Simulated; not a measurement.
# FH2O2Sn: the cost of one run

Program: an electronic-structure code through its Python package. Level of theory: r2SCAN/def2-SVP. These are calculated values, not measurements.

## (1) The system

Bond lengths: O1–Sn2 1.936 Å, Sn2–O3 1.949 Å, Sn2–F4 1.918 Å, O1–H5 1.046 Å, O3–H6 1.015 Å. Angles: O1–Sn2–O3 108.0°, O1–Sn2–F4 109.5°, O3–Sn2–F4 107.5°, Sn2–O1–H5 105.2°, Sn2–O3–H6 106.0°.

The script holds or builds the structure itself.

## (2) Script

The input, bend_fh2o2sn.py:

```python
"""Bending curve of FH2O2Sn."""

import logging
import sys

import dft as az
from ase import Atoms

logging.basicConfig(stream=sys.stdout, format="%(levelname)s %(message)s")
log = logging.getLogger("fh2o2sn")
log.setLevel(logging.INFO)


def main() -> None:
    atoms = Atoms(["O", "Sn", "O", "F", "H", "H"], positions=[
        (-0.4358, 1.3072, -0.6655),
        (-0.3909, -0.3992, 0.2482),
        (1.4194, -0.6806, 0.9133),
        (-0.7715, -1.8043, -1.0003),
        (-1.4091, 1.3912, -1.0403),
        (1.6301, 0.1217, 1.4984),
    ])

    # relax first, so that the scan starts from a minimum
    first = (
        az.Crystal.molecule_from_ase(atoms).calculation()
        .basis(gaussian="def2-SVP")
        .functional("r2scan")
        .spin("collinear", total=1)
        .relax(force_tolerance=0.02, max_steps=80)
    )
    atoms.positions = first.run().report["positions_ang"]

    rows = []
    for angle in [90, 100, 110, 120, 135, 150, 165, 179]:
        bent = atoms.copy()
        bent.set_angle(1, 0, 4, angle, indices=[4])
        calc = az.Crystal.molecule_from_ase(bent).calculation()
        calc = calc.basis(gaussian="def2-SVP")
        calc = calc.functional("r2scan").spin("collinear", total=1)
        rows.append((angle, calc.run().report["free_energy_ev"]))
    floor = min(e for _, e in rows)
    for angle, e in rows:
        log.info(f"angle Sn1-O0-H4 = {angle:3d} deg   {1000 * (e - floor):9.1f} meV")


if __name__ == "__main__":
    main()
```

## (3) What the engine is handed

The package turns the script's settings into the engine's input (first run):

```yaml
crystal:
  periodic: [false, false, false]
  atoms:
    - { symbol: O, position_ang: [-0.4358, 1.3072, -0.6655] }
    - { symbol: Sn, position_ang: [-0.3909, -0.3992, 0.2482] }
    - { symbol: O, position_ang: [1.4194, -0.6806, 0.9133] }
    - { symbol: F, position_ang: [-0.7715, -1.8043, -1.0003] }
    - { symbol: H, position_ang: [-1.4091, 1.3912, -1.0403] }
    - { symbol: H, position_ang: [1.6301, 0.1217, 1.4984] }
basis:
  gaussian:
    orbitals: def2-SVP
hamiltonian:
  xc: r2scan
magnetization:
  spin_polarized: true
  initial_magnetization: 1.0
relax:
  f_tol: 0.02
  max_steps: 80
```

## (4) The run

Run with:

```
python bend_fh2o2sn.py
```

What time and memory should one allow on 1 thread of Arm Neoverse V2, shared host?

About 2.2 min, with a peak of 0.28 GiB.
